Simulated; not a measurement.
# Cd2CuB2: from a guess to a relaxed structure

Aim: relax a trial structure of Cd2CuB2 and see where it ends.

Program: an electronic-structure code. Level of theory: DFT PBE, scalar-relativistic, plane waves, PAW. These are calculated values, not measurements.

2 further runs of the same task are left out: 1 that didn't finish, 1 set aside as unsound or not needed.

## 1. The starting structure

The structure is hexagonal, space group P6/mmm (No. 191). The conventional cell has a = 4.519 Å, b = 4.519 Å, c = 4.629 Å, α = 90.00°, β = 90.00°, γ = 120.00°. Cd (site symmetry -6m2) is surrounded by 3 Cd at 2.61 Å and 3 Cu at 2.61 Å. Cu (site symmetry 6/mmm) is surrounded by 2 B at 1.68 Å. B (site symmetry 6mm) is surrounded by 1 B at 1.27 Å and 1 Cu at 1.68 Å.

Coordinates:

```
CELL_PARAMETERS angstrom
4.51863 0.00000 0.00000
-2.25932 3.91325 0.00000
0.00000 0.00000 4.62851
ATOMIC_POSITIONS crystal
Cd 0.33333 0.66667 0.50000
Cd 0.66667 0.33333 0.50000
Cu 0.00000 0.00000 0.50000
B 0.00000 0.00000 0.13700
B 0.00000 0.00000 0.86300
```

Recipe of the guess: random cell by space group and Wyckoff sites (P6/mmm, No. 191). The dimensions are guesses.

## 2. Probe: one point on a coarse mesh

input.yaml

```yaml
crystal:
  lattice:
    - [4.51863151, 0.0, 0.0]
    - [-2.25931576, 3.91324968, 0.0]
    - [0.0, 0.0, 4.62850913]
  atoms:
    - { symbol: Cd, position: [0.33333333, 0.66666667, 0.5] }
    - { symbol: Cd, position: [0.66666667, 0.33333333, 0.5] }
    - { symbol: Cu, position: [0.0, 0.0, 0.5] }
    - { symbol: B, position: [0.0, 0.0, 0.13700013] }
    - { symbol: B, position: [0.0, 0.0, 0.86299987] }
basis:
  ecutwfc: 420
kpoints:
  mp_grid: { grid: [6, 6, 4] }
hamiltonian:
  xc: pbe
scf:
  occupations: { method: gaussian, width: 0.1 }
  lower_state_search: "off"
output:
  forces: true
  stress: true
  eigenvalues: true
```

On the command line:

```
$ dft run input.yaml --threads 1 --pin off --max-ram 2560MiB --backend cpu --events-out ev --progress --plain --runs-dir out
```

The program printed (excerpt; [...] marks lines left out):

```text
[...]
SCF converged after 9 iterations
Free energy (F): -23437.932018 eV
[...]
E sigma→0 (E₀):  -23437.926954 eV
Entropy (-TS):   -0.010127 eV (-2.025 meV/atom)
Fermi energy:    10.748596 eV
[...]
--- Forces (eV/Å), atoms counted from 1 ---
  atom   1  Cd     0.00000000     0.00000000     0.00000000
  atom   2  Cd    -0.00000000     0.00000000     0.00000000
  atom   3  Cu     0.00000000    -0.00000000     0.00000000
  atom   4  B      0.00000000     0.00000000    11.23098585
  atom   5  B      0.00000000     0.00000000   -11.23098585
[...]
--- Stress (GPa, compression-positive) ---
       11.045591       0.000000       0.000000
        0.000000      11.045591       0.000000
        0.000000       0.000000      83.014094
  P = ⅓ Tr σ = 35.0351 GPa (350.351 kbar)
--- Band table (eV; the first three rows and the last of 21) ---
[...]
```

It took 3.5 s on 1 thread of Arm Neoverse V2, shared host; peak memory 0.37 GiB.

From the probe: pressure 35.0 GPa, largest force 11.23 eV/Å, gap on this mesh none (metal). A cheap, loose relaxation comes first.

## 3. Rough relaxation on the coarse mesh

input.yaml, as its differences from that of step 2:

```diff
@@ -24 +24,6 @@
   eigenvalues: true
+relax:
+  adjacent_minimum: "off"
+  f_tol: 0.04
+  max_steps: 70
+  cell: { stress_tol: 0.4 }
```

On the command line:

```
$ dft run input.yaml --threads 1 --pin off --max-ram 2560MiB --backend cpu --events-out ev --progress --plain --runs-dir out
```

The program printed:

```text
Warning: RAYON_NUM_THREADS=1 ignored (pool sized by the plan → 1); use --threads N
Engine: dft, aarch64-unknown-linux-gnu
Pseudopotentials: kind: paw
Pseudopotential: Cd, paw, valence charge 20, recommended cutoff 420 eV (normal), Cd.paw
Pseudopotential: Cu, paw, valence charge 19, recommended cutoff 420 eV (normal), Cu.paw
Pseudopotential: B, paw, valence charge 3, recommended cutoff 420 eV (normal), B.paw
Functional definition: PBE
  parameter kappa = 0.804
  parameter beta = 0.06672455060314922
  exchange = pbe_x(kappa = kappa, mu = beta*pi^2/3)
  correlation = pbe_c(beta = beta)
Crystal: 5 atoms, lattice volume = 81.844 Å³
Basis set: ecut = 420 eV, 1605 PW (Γ), exchange–correlation on 64×64×64 points (8 copies of the dense FFT grid, shifted against one another)
Bands: 39, of which v1, the nominal top of the filled ones, is band 33 counted from 1 (32 counted from 0)
Symmetry: 24 space group operations
Space group: P6/mmm (ITA 191), of the structure as read, at distance tolerance 4.3e-5 Å
k-points: 21 of 144
Non-local potential: Cd, projectors of the file, l = 0: 3, l = 1: 2, l = 2: 2, l = 3: 1
Non-local potential: Cu, projectors of the file, l = 0: 3, l = 1: 2, l = 2: 3, l = 3: 1
Non-local potential: B, projectors of the file, l = 0: 2, l = 1: 2, l = 2: 1
PAW form: soft (Blöchl's): semilocal exchange-correlation on the pseudo side does not see the compensation charge
PAW one-centre angular grid: Cd, 590 points (default); XC on 64 Gauss nodes
PAW one-centre angular grid: Cu, 590 points (default); XC on 64 Gauss nodes
PAW one-centre angular grid: B, 110 points (default); XC on 64 Gauss nodes
Initial density: superposition of atomic densities (neutral atoms: chi_scale 0, normalization atom), corrected by the library's trained network
Initial wavefunctions: pseudopotential atomic-orbital guess
Functional: x = pbe(κ = 0.804, μ = 0.2195149727645171), c = pbe(β = 0.06672455060314922)
SCF iter   1: F=—  HF=-23438.002412 eV  |F-HF|=—  |Δ(HF+E_count)|=         —  Δρ=1.64e-2  dr2=2.60e-1  ethr=1.77e-3  ⟨swp⟩=5.8  Hψ=2958  notcnv=0  defer=1
preconditioner: auto → LDOS  [insulator: Δε(μ)=0.147 eV  Ē_g=11.054 eV  σ=0.100 eV  W_gap=0.57  n_scr=20 (ndim 8)  ℏωp=26.3 eV  f_vac=0.140  D(μ)=1.90/eV (n_scr^D=8)  ε∞_Penn≈6.7  β→1.0]
SCF iter   2: F=—  HF=-23437.978687 eV  |F-HF|=—  |Δ(HF+E_count)|=   2.37e-2  Δρ=2.17e-2  dr2=2.05e-1  ethr=4.00e-4  ⟨swp⟩=2.0  Hψ=1736  notcnv=0  defer=40
SCF iter   3: F=—  HF=-23437.938651 eV  |F-HF|=—  |Δ(HF+E_count)|=   4.00e-2  Δρ=6.75e-3  dr2=2.68e-2  ethr=3.15e-4  ⟨swp⟩=2.0  Hψ=1557  notcnv=0  defer=40
SCF iter   4: F=—  HF=-23437.932081 eV  |F-HF|=—  |Δ(HF+E_count)|=   6.57e-3  Δρ=1.28e-3  dr2=1.89e-3  ethr=4.12e-5  ⟨swp⟩=2.0  Hψ=1227  notcnv=0  defer=40
SCF iter   5: F=—  HF=-23437.932031 eV  |F-HF|=—  |Δ(HF+E_count)|=   5.01e-5  Δρ=9.47e-4  dr2=5.30e-4  ethr=2.91e-6  ⟨swp⟩=2.0  Hψ=973  notcnv=0  defer=40
SCF iter   6: F=—  HF=-23437.931983 eV  |F-HF|=—  |Δ(HF+E_count)|=   4.76e-5  Δρ=2.91e-4  dr2=4.28e-5  ethr=8.15e-7  ⟨swp⟩=2.0  Hψ=1148  notcnv=0  defer=40
SCF iter   7: F=—  HF=-23437.932017 eV  |F-HF|=—  |Δ(HF+E_count)|=   3.41e-5  Δρ=5.94e-5  dr2=1.41e-6  ethr=6.59e-8  ⟨swp⟩=2.0  Hψ=1191  notcnv=0  defer=40
SCF iter   8: F=—  HF=-23437.932018 eV  |F-HF|=—  |Δ(HF+E_count)|=   7.37e-7  Δρ=2.71e-5  dr2=3.36e-7  ethr=2.18e-9  ⟨swp⟩=2.0  Hψ=1005  notcnv=0  defer=40
SCF iter   9: F=-23437.932018 eV  HF=-23437.932018 eV  |F-HF|=1.89e-9  |Δ(HF+E_count)|=   4.11e-8  Δρ=3.82e-6  dr2=5.23e-9  ethr=1.54e-10  ⟨swp⟩=9.1  Hψ=3131  notcnv=0
SCF 1 converged in 9 iterations: F = -23437.932018 eV  dr2 = 5.23e-9
relax step   1: F+E_penalty+E_count = -23437.93201821 eV  Δ(F+E_penalty+E_count) = +0.000e0 eV  max|allowed force component| = 1.123e1 eV/Å  Δτ_max = 0.0000 Å  P = +35.035 GPa  Ω = 81.844 Å³  (9 SCF iters, dr2 threshold 1.00e-7 eV, accepted)
Crystal: 5 atoms, lattice volume = 87.947 Å³
Basis set: ecut = 420 eV, 1739 PW (Γ), exchange–correlation on 64×64×64 points (8 copies of the dense FFT grid, shifted against one another)
Initial density: handed on by an earlier stage of this run
Initial wavefunctions: those handed on with the density
iter 1 solved again at ethr=2.82e-3 eV; its pass at ethr=3.10e-3 eV (dr2=1.83e0 eV) is discarded
SCF iter   1: F=—  HF=-23440.597086 eV  |F-HF|=—  |Δ(HF+E_count)|=         —  Δρ=3.62e-2  dr2=1.84e0  ethr=2.82e-3  ⟨swp⟩=1.0  Hψ=3657  notcnv=0
preconditioner: auto → LDOS  [metal: Δε(μ)=0.094 eV  Ē_g=10.941 eV  σ=0.100 eV  W_gap=0.42  n_scr=22 (ndim 8)  ℏωp=25.4 eV  f_vac=0.171  D(μ)=1.96/eV (n_scr^D=8)  β→1.0]
SCF iter   2: F=—  HF=-23440.159585 eV  |F-HF|=—  |Δ(HF+E_count)|=   4.38e-1  Δρ=1.42e-2  dr2=1.10e-1  ethr=2.82e-3  ⟨swp⟩=3.1  Hψ=1376  notcnv=0  defer=3
SCF iter   3: F=—  HF=-23440.172752 eV  |F-HF|=—  |Δ(HF+E_count)|=   1.32e-2  Δρ=1.32e-2  dr2=9.31e-2  ethr=1.69e-4  ⟨swp⟩=2.0  Hψ=1768  notcnv=0  defer=38
SCF iter   4: F=—  HF=-23440.154283 eV  |F-HF|=—  |Δ(HF+E_count)|=   1.85e-2  Δρ=2.69e-3  dr2=9.07e-3  ethr=1.43e-4  ⟨swp⟩=2.1  Hψ=1477  notcnv=0  defer=38
SCF iter   5: F=—  HF=-23440.153197 eV  |F-HF|=—  |Δ(HF+E_count)|=   1.09e-3  Δρ=1.43e-3  dr2=1.74e-3  ethr=1.40e-5  ⟨swp⟩=1.3  Hψ=987  notcnv=0  defer=38
SCF iter   6: F=—  HF=-23440.153157 eV  |F-HF|=—  |Δ(HF+E_count)|=   3.97e-5  Δρ=5.75e-4  dr2=2.42e-4  ethr=2.67e-6  ⟨swp⟩=2.0  Hψ=1150  notcnv=0  defer=38
SCF iter   7: F=—  HF=-23440.153184 eV  |F-HF|=—  |Δ(HF+E_count)|=   2.73e-5  Δρ=1.42e-4  dr2=1.59e-5  ethr=3.72e-7  ⟨swp⟩=2.0  Hψ=1206  notcnv=0  defer=38
SCF iter   8: F=—  HF=-23440.153189 eV  |F-HF|=—  |Δ(HF+E_count)|=   4.81e-6  Δρ=2.66e-5  dr2=7.24e-7  ethr=2.45e-8  ⟨swp⟩=2.0  Hψ=1210  notcnv=0  defer=38
SCF iter   9: F=-23440.153190 eV  HF=-23440.153190 eV  |F-HF|=2.38e-7  |Δ(HF+E_count)|=   9.32e-7  Δρ=2.08e-5  dr2=2.52e-7  ethr=7.69e-10  ⟨swp⟩=8.9  Hψ=3352  notcnv=0
SCF 2 converged in 9 iterations: F = -23440.153190 eV  dr2 = 2.52e-7
relax step   2: F+E_penalty+E_count = -23440.15318983 eV  Δ(F+E_penalty+E_count) = -2.221e0 eV  max|allowed force component| = 1.965e0 eV/Å  Δτ_max = 0.0431 Å  P = +19.791 GPa  Ω = 87.947 Å³  energy of the carried Pulay correction = -4.038e-3 eV  (9 SCF iters, dr2 threshold 5.00e-7 eV, accepted)
Crystal: 5 atoms, lattice volume = 95.060 Å³
Basis set: ecut = 420 eV, 1871 PW (Γ), exchange–correlation on 64×64×64 points (8 copies of the dense FFT grid, shifted against one another)
iter 1 solved again at ethr=1.68e-3 eV; its pass at ethr=3.10e-3 eV (dr2=1.09e0 eV) is discarded
SCF iter   1: F=—  HF=-23441.311581 eV  |F-HF|=—  |Δ(HF+E_count)|=         —  Δρ=2.95e-2  dr2=1.10e0  ethr=1.68e-3  ⟨swp⟩=1.0  Hψ=4204  notcnv=0
preconditioner: auto → LDOS  [insulator: Δε(μ)=0.114 eV  Ē_g=10.481 eV  σ=0.100 eV  W_gap=0.50  n_scr=22 (ndim 8)  ℏωp=24.4 eV  f_vac=0.180  D(μ)=1.95/eV (n_scr^D=8)  ε∞_Penn≈6.4  β→1.0]
SCF iter   2: F=—  HF=-23441.107428 eV  |F-HF|=—  |Δ(HF+E_count)|=   2.04e-1  Δρ=1.76e-2  dr2=1.77e-1  ethr=1.68e-3  ⟨swp⟩=3.0  Hψ=1354  notcnv=0  defer=1
SCF iter   3: F=—  HF=-23441.099059 eV  |F-HF|=—  |Δ(HF+E_count)|=   8.37e-3  Δρ=1.19e-2  dr2=8.40e-2  ethr=2.72e-4  ⟨swp⟩=2.0  Hψ=1768  notcnv=0  defer=38
SCF iter   4: F=—  HF=-23441.083140 eV  |F-HF|=—  |Δ(HF+E_count)|=   1.59e-2  Δρ=2.48e-3  dr2=7.23e-3  ethr=1.29e-4  ⟨swp⟩=2.0  Hψ=1048  notcnv=0  defer=38
SCF iter   5: F=—  HF=-23441.082215 eV  |F-HF|=—  |Δ(HF+E_count)|=   9.25e-4  Δρ=6.96e-4  dr2=6.63e-4  ethr=1.11e-5  ⟨swp⟩=2.0  Hψ=1012  notcnv=0  defer=38
SCF iter   6: F=—  HF=-23441.082269 eV  |F-HF|=—  |Δ(HF+E_count)|=   5.35e-5  Δρ=4.53e-4  dr2=1.87e-4  ethr=1.02e-6  ⟨swp⟩=2.0  Hψ=1245  notcnv=0  defer=38
SCF iter   7: F=—  HF=-23441.082481 eV  |F-HF|=—  |Δ(HF+E_count)|=   2.12e-4  Δρ=1.02e-4  dr2=1.06e-5  ethr=2.88e-7  ⟨swp⟩=2.0  Hψ=1207  notcnv=0  defer=38
SCF iter   8: F=—  HF=-23441.082486 eV  |F-HF|=—  |Δ(HF+E_count)|=   5.18e-6  Δρ=2.76e-5  dr2=8.74e-7  ethr=1.63e-8  ⟨swp⟩=2.0  Hψ=1238  notcnv=0  defer=38
SCF iter   9: F=-23441.082487 eV  HF=-23441.082487 eV  |F-HF|=9.31e-8  |Δ(HF+E_count)|=   7.57e-7  Δρ=1.56e-5  dr2=1.57e-7  ethr=7.69e-10  ⟨swp⟩=8.6  Hψ=3251  notcnv=0
SCF 3 converged in 9 iterations: F = -23441.082487 eV  dr2 = 1.57e-7
relax step   3: F+E_penalty+E_count = -23441.08248651 eV  Δ(F+E_penalty+E_count) = -9.293e-1 eV  max|allowed force component| = 6.226e-1 eV/Å  Δτ_max = 0.0069 Å  P = +9.037 GPa  Ω = 95.060 Å³  energy of the carried Pulay correction = -8.393e-3 eV  (9 SCF iters, dr2 threshold 5.00e-7 eV, accepted)
[... 14 lines left out ...]
relax step   4: F+E_penalty+E_count = -23441.40221349 eV  Δ(F+E_penalty+E_count) = -3.197e-1 eV  max|allowed force component| = 4.717e-2 eV/Å  Δτ_max = 0.0027 Å  P = +1.781 GPa  Ω = 101.845 Å³  energy of the carried Pulay correction = -1.224e-2 eV  (9 SCF iters, dr2 threshold 5.00e-7 eV, accepted)
[... 12 lines left out ...]
relax step   5: F+E_penalty+E_count = -23441.41993021 eV  Δ(F+E_penalty+E_count) = -1.772e-2 eV  max|allowed force component| = 2.695e-2 eV/Å  Δτ_max = 0.0001 Å  P = +0.220 GPa  Ω = 103.436 Å³  energy of the carried Pulay correction = -1.310e-2 eV  (7 SCF iters, dr2 threshold 5.00e-7 eV, accepted)
[... 10 lines left out ...]
relax step   6: F+E_penalty+E_count = -23441.42010023 eV  Δ(F+E_penalty+E_count) = -1.700e-4 eV  max|allowed force component| = 1.482e-2 eV/Å  Δτ_max = 0.0003 Å  P = +0.005 GPa  Ω = 103.674 Å³  energy of the carried Pulay correction = -1.323e-2 eV  (6 SCF iters, dr2 threshold 5.00e-7 eV, accepted)
[... 14 lines left out ...]
relax step   7: F+E_penalty+E_count = -23441.47516590 eV  Δ(F+E_penalty+E_count) = -5.507e-2 eV  max|allowed force component| = 1.408e-2 eV/Å  Δτ_max = 0.0000 Å  P = +0.880 GPa  Ω = 103.674 Å³  stress off target by 1.86e0 GPa  SCF on the basis re-selected at this cell (its energy is not comparable with the rows above)  (9 SCF iters)
[... 12 lines left out ...]
relax step   8: F+E_penalty+E_count = -23441.47913386 eV  Δ(F+E_penalty+E_count) = -3.968e-3 eV  max|allowed force component| = 4.590e-3 eV/Å  Δτ_max = 0.0007 Å  P = +0.134 GPa  Ω = 104.749 Å³  energy of the carried Pulay correction = -5.486e-4 eV  (7 SCF iters, dr2 threshold 5.00e-7 eV, accepted)
iter 1 solved again at ethr=1.29e-7 eV; its pass at ethr=3.10e-3 eV (dr2=8.38e-5 eV) is discarded
SCF iter   1: F=—  HF=-23441.478579 eV  |F-HF|=—  |Δ(HF+E_count)|=         —  Δρ=1.56e-4  dr2=7.15e-7  ethr=1.29e-7  ⟨swp⟩=3.0  Hψ=5007  notcnv=0
preconditioner: auto → LDOS  [metal: Δε(μ)=0.093 eV  Ē_g=9.745 eV  σ=0.100 eV  W_gap=0.44  n_scr=22 (ndim 8)  ℏωp=23.2 eV  f_vac=0.192  D(μ)=2.36/eV (n_scr^D=20)  β→1.0]
SCF iter   2: F=—  HF=-23441.479647 eV  |F-HF|=—  |Δ(HF+E_count)|=   1.07e-3  Δρ=1.68e-5  dr2=3.11e-7  ethr=1.10e-9  ⟨swp⟩=3.0  Hψ=1521  notcnv=0
SCF iter   3: F=—  HF=-23441.479647 eV  |F-HF|=—  |Δ(HF+E_count)|=   2.89e-7  Δρ=1.01e-5  dr2=1.09e-7  ethr=4.78e-10  ⟨swp⟩=2.0  Hψ=1443  notcnv=0
SCF iter   4: F=—  HF=-23441.479647 eV  |F-HF|=—  |Δ(HF+E_count)|=   3.40e-7  Δρ=3.93e-6  dr2=2.64e-8  ethr=1.68e-10  ⟨swp⟩=2.0  Hψ=1336  notcnv=0
SCF iter   5: F=—  HF=-23441.479647 eV  |F-HF|=—  |Δ(HF+E_count)|=   3.77e-8  Δρ=2.23e-6  dr2=6.12e-9  ethr=4.06e-11  ⟨swp⟩=2.0  Hψ=1041  notcnv=0
SCF iter   6: F=-23441.479648 eV  HF=-23441.479648 eV  |F-HF|=2.53e-9  |Δ(HF+E_count)|=   5.82e-8  Δρ=4.78e-7  dr2=2.00e-10  ethr=4.92e-12  ⟨swp⟩=4.2  Hψ=2712  notcnv=0
SCF 9 converged in 6 iterations: F = -23441.479648 eV  dr2 = 2.00e-10
relax step   9: F+E_penalty+E_count = -23441.47964752 eV  Δ(F+E_penalty+E_count) = -5.137e-4 eV  max|allowed force component| = 4.768e-3 eV/Å  Δτ_max = 0.0000 Å  P = +0.130 GPa  Ω = 104.749 Å³  stress off target by 3.14e-1 GPa  SCF on the basis re-selected at this cell (its energy is not comparable with the rows above)  (6 SCF iters)
basis re-selected at this cell: Δ(F+E_penalty+E_count) = -5.137e-4 eV, ΔP = -0.004 GPa vs the last step (what re-selecting the basis moved, of the pressure what is left beyond the Pulay correction that the steps carried, after the strain that the cell walked since its last selection, with what the two solves' SCF thresholds leave and, on support functions, any second-order correction that the steps lacked; it is no measure of the basis error at this ecutwfc). This SCF's stress stands 3.14e-1 GPa from its target on what of the cell is left free (relax.cell.stress_tol is 4.00e-1 GPa) and its largest allowed force component is 4.77e-3 eV/Å (relax.f_tol is 4.00e-2 eV/Å): within both
SCF converged after 6 iterations
Free energy (F): -23441.479648 eV
Harris-Foulkes:  -23441.479648 eV  (|F-HF|=2.53e-9)
Internal energy: -23441.467868 eV  (E = F + TS)
E sigma→0 (E₀):  -23441.473758 eV
Entropy (-TS):   -0.011779 eV (-2.356 meV/atom)
Fermi energy:    7.625498 eV
--- Per-component energies (eV) ---
  E_band       = -1598.492536
  E_kinetic    = 1392.220896
  E_local      = -15918.224600  (includes V_loc(G=0)·N_el)
  E_nonlocal   = 470.117003
  E_hartree    = 7301.908584
  E_xc         = -503.494625
  E_vxc        = -629.947947  (∫ρ·V_xc dr)
  E_paw        = -9974.772962  (= ΣΔE_a)
  E_vpaw       = -1516.474912  (= ΣTr[D̂ρ^β])
  E_aug_tail   = 0.000280  (compensation charges beyond the density's cutoff)
  E_ewald      = -6209.222445
  E_smearing   = -0.011779  (= −TS)
  E_closure    = -0.000000  (closes the sum)
  Σ components = -23441.479648   (vs F -23441.479648, Δ=0.00e0)
--- Forces (eV/Å), atoms counted from 1 ---
  atom   1  Cd     0.00000000     0.00000000     0.00000000
  atom   2  Cd    -0.00000000    -0.00000000     0.00000000
  atom   3  Cu    -0.00000000     0.00000000     0.00000000
  atom   4  B      0.00000000     0.00000000    -0.00476850
  atom   5  B     -0.00000000     0.00000000     0.00476850
  max |Σ_I F_I| component: 6.94e-18 eV/Å
--- Stress (GPa, compression-positive) ---
        0.038545      -0.000000       0.000000
       -0.000000       0.038545       0.000000
        0.000000       0.000000       0.314340
  P = ⅓ Tr σ = 0.1305 GPa (1.305 kbar)
--- Band table (eV; the first three rows and the last of 21) ---
  k-point 0: bands = ["-106.2147", "-95.2834", "-95.2721", "-63.8127", "-63.4176", "-63.4176", "-56.3777", "-56.3777", "-56.3226", "-56.3101", "-56.3081", "-56.3081", "-2.1079", "-1.4929", "-1.4929", "-1.3863", "-1.3863", "-1.2893", "-1.2893", "-0.9972", "-0.8358", "-0.8358", "-0.7257", "2.0248", "2.7191", "3.6295", "3.6295", "3.6826", "3.7692", "3.7692", "7.1251", "7.1251", "8.7701", "10.8240", "10.8240", "11.3667", "11.5481", "12.3872", "12.3872"]
  k-point 1: bands = ["-106.2147", "-95.2834", "-95.2721", "-63.8127", "-63.4176", "-63.4176", "-56.3777", "-56.3777", "-56.3226", "-56.3101", "-56.3081", "-56.3081", "-2.0767", "-1.4927", "-1.4927", "-1.3881", "-1.3881", "-1.2873", "-1.2873", "-0.8384", "-0.8384", "-0.7685", "-0.7223", "1.1804", "2.4360", "3.5787", "3.5787", "3.7708", "3.7708", "4.9439", "7.5083", "7.5083", "8.6458", "10.5222", "10.6359", "10.6359", "10.9296", "10.9296", "11.6881"]
  k-point 2: bands = ["-106.2147", "-95.2834", "-95.2721", "-63.8127", "-63.4176", "-63.4176", "-56.3777", "-56.3777", "-56.3227", "-56.3101", "-56.3081", "-56.3081", "-2.0489", "-1.4926", "-1.4926", "-1.3899", "-1.3899", "-1.2852", "-1.2852", "-0.8411", "-0.8411", "-0.7189", "-0.1826", "0.1475", "2.4231", "3.5314", "3.5314", "3.7724", "3.7724", "5.9169", "8.1514", "8.1514", "8.2915", "9.4806", "9.4806", "10.2054", "11.0468", "11.0468", "11.8625"]
  k-point 20: bands = ["-106.2147", "-95.2777", "-95.2777", "-63.8127", "-63.4176", "-63.4176", "-56.3842", "-56.3429", "-56.3429", "-56.3164", "-56.3164", "-56.3017", "-2.2545", "-1.7540", "-1.7540", "-1.6343", "-1.1619", "-1.1619", "-0.8431", "-0.8431", "-0.6968", "-0.3464", "0.2473", "1.1806", "3.4383", "3.4383", "3.5544", "3.5544", "3.6046", "4.3647", "4.3647", "6.6641", "7.0506", "7.0506", "11.4536", "12.2482", "12.2482", "12.5492", "12.5492"]
--- Relaxed structure (7 steps of the walk, 7 accepted, 2 SCFs on fresh bases) ---
  F+E_penalty+E_count = -23441.47964752 eV   max|allowed force component| = 4.768e-3 eV/Å   (the final SCF, on the basis selected at the relaxed cell)
  cell:  # Å, volume = 104.7491 Å³
    - [4.743646843600075, 3.0305035634904544e-9, 0.0]
    - [-2.3718234244245306, 4.108118671624282, 0.0]
    - [0.0, 0.0, 5.3752045613011]
  atoms:
    - { symbol: Cd, position: [0.33333333333333326, 0.6666666666666664, 0.4999999999999999] }
    - { symbol: Cd, position: [0.6666666666666666, 0.33333333333333326, 0.4999999999999999] }
    - { symbol: Cu, position: [2.6738976042490532e-34, 6.931204721591757e-35, 0.4999999999999999] }
    - { symbol: B, position: [-1.3526301853201218e-34, 5.162504911797957e-35, 0.14814675300343674] }
    - { symbol: B, position: [-1.8803539726475785e-34, -6.013541275436892e-35, 0.851853246996563] }
```

Wall time 37 s (1 thread of Arm Neoverse V2, shared host); peak memory 0.4 GiB.

The steps of the relaxation:

| step | energy from step 1 (eV/cell) | largest force component (eV/Å) | pressure (GPa) | volume (Å³) |
| --- | --- | --- | --- | --- |
| 1 | 0.0000 | 11.2310 | 35.04 | 81.84 |
| 2 | -2.2212 | 1.9649 | 19.79 | 87.95 |
| 3 | -3.1505 | 0.6226 | 9.04 | 95.06 |
| 4 | -3.4702 | 0.0472 | 1.78 | 101.85 |
| 5 | -3.4879 | 0.0270 | 0.22 | 103.44 |
| 6 | -3.4881 | 0.0148 | 0.01 | 103.67 |
| 7 | -3.5431 | 0.0141 | 0.88 | 103.67 |
| 8 | -3.5471 | 0.0046 | 0.13 | 104.75 |
| 9 | -3.5476 | 0.0048 | 0.13 | 104.75 |

Step 1 is the start. Steps 7, 9 each repeat the geometry before them on a plane-wave basis chosen anew, so the energy can jump there without any move.

|  | before | after | change |
| --- | --- | --- | --- |
| a (Å) | 4.519 | 4.744 | +5.0 % |
| b (Å) | 4.519 | 4.744 | +5.0 % |
| c (Å) | 4.629 | 5.375 | +16.1 % |
| volume (Å³/atom) | 16.37 | 20.95 | +28.0 % |
| shortest distance (Å) | 1.268 | 1.593 | +25.6 % |
| space group (0.01 Å) | P6/mmm | P6/mmm | same |

The run keeps the 24 symmetry operations of the start, so it could not have lowered the symmetry.

[end of part 1 of 2]
